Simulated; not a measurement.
# AlH5Se: an energy map over two coordinates

Method: RKS wB97X-V/def2-TZVP; program: unnamed code.

## Step 1: The starting structure

7 atoms, charge 0, spin multiplicity 1.

Atoms are counted from 1 here; the program's logs count them from 0.

Bond lengths: Al1–Se2 2.684 Å, Al1–H3 1.610 Å, Al1–H4 1.611 Å, Al1–H5 1.610 Å, Se2–H6 1.487 Å, Se2–H7 1.486 Å. Angles: Se2–Al1–H3 94.8°, Se2–Al1–H4 94.5°, Se2–Al1–H5 99.8°, H3–Al1–H4 118.5°, H3–Al1–H5 119.0°, H4–Al1–H5 118.9°, Al1–Se2–H6 98.1°, Al1–Se2–H7 97.1°, H6–Se2–H7 91.1°.

Coordinates:

```xyz
7
AlH5Se
Al   -0.7504   -0.5956   -0.6690
Se    0.8078    0.3146    1.3179
H    -0.1269   -2.0795   -0.6619
H    -2.1291   -0.3387    0.1229
H    -0.3245    0.4233   -1.8401
H     2.0723    0.4482    0.5474
H     0.5121    1.7598    1.1372
```

This geometry comes from a loose relaxation at PBE in a small basis, which is not shown.

## Step 3: The grid

The axes are (1) umbrella angle at Se2 (between each of its bonds and their common axis; 90 is planar): 9 values from 46.7 to 133.3 °; (2) change of the bonds Se2–Al1, Se2–H6, Se2–H7, all alike: 9 values from −0.206 to 0.318 Å.

Nothing else is relaxed (all other coordinates rigid). Energies count from the relaxed molecule at the same level. Points are written as (first, second).

(The set-up runs are not shown.)

## Step 4: Point (133.3°, 0.253 Å)

input.yaml

```yaml
crystal:
  periodic: [false, false, false]
  atoms:
    - { symbol: Al, position_ang: [-0.640976, -0.234745, -1.177471] }
    - { symbol: Se, position_ang: [0.817908, 0.330784, 1.316781] }
    - { symbol: H, position_ang: [-0.098766, -1.724439, -1.330498] }
    - { symbol: H, position_ang: [-2.08801, -0.000372, -0.554648] }
    - { symbol: H, position_ang: [-0.007729, 0.906854, -2.090043] }
    - { symbol: H, position_ang: [2.051514, 0.615328, 0.156514] }
    - { symbol: H, position_ang: [0.514148, 1.925154, 0.755844] }
basis:
  gaussian: { orbitals: def2-TZVP }
hamiltonian:
  xc: { name: wB97X-V }
output:
  forces: true
```

Launch:

```sh
dft run input.yaml --threads 1 --pin off --max-ram 2560MiB --backend cpu --events-out ev --progress --plain --runs-dir out
```

**Question.** How long does this run take on 1 thread of INTEL XEON PLATINUM 8581C at 2.30GHz (Emerald Rapids), shared host, and how much memory does it need?

About 5.9 s, with a peak of 0.29 GiB.
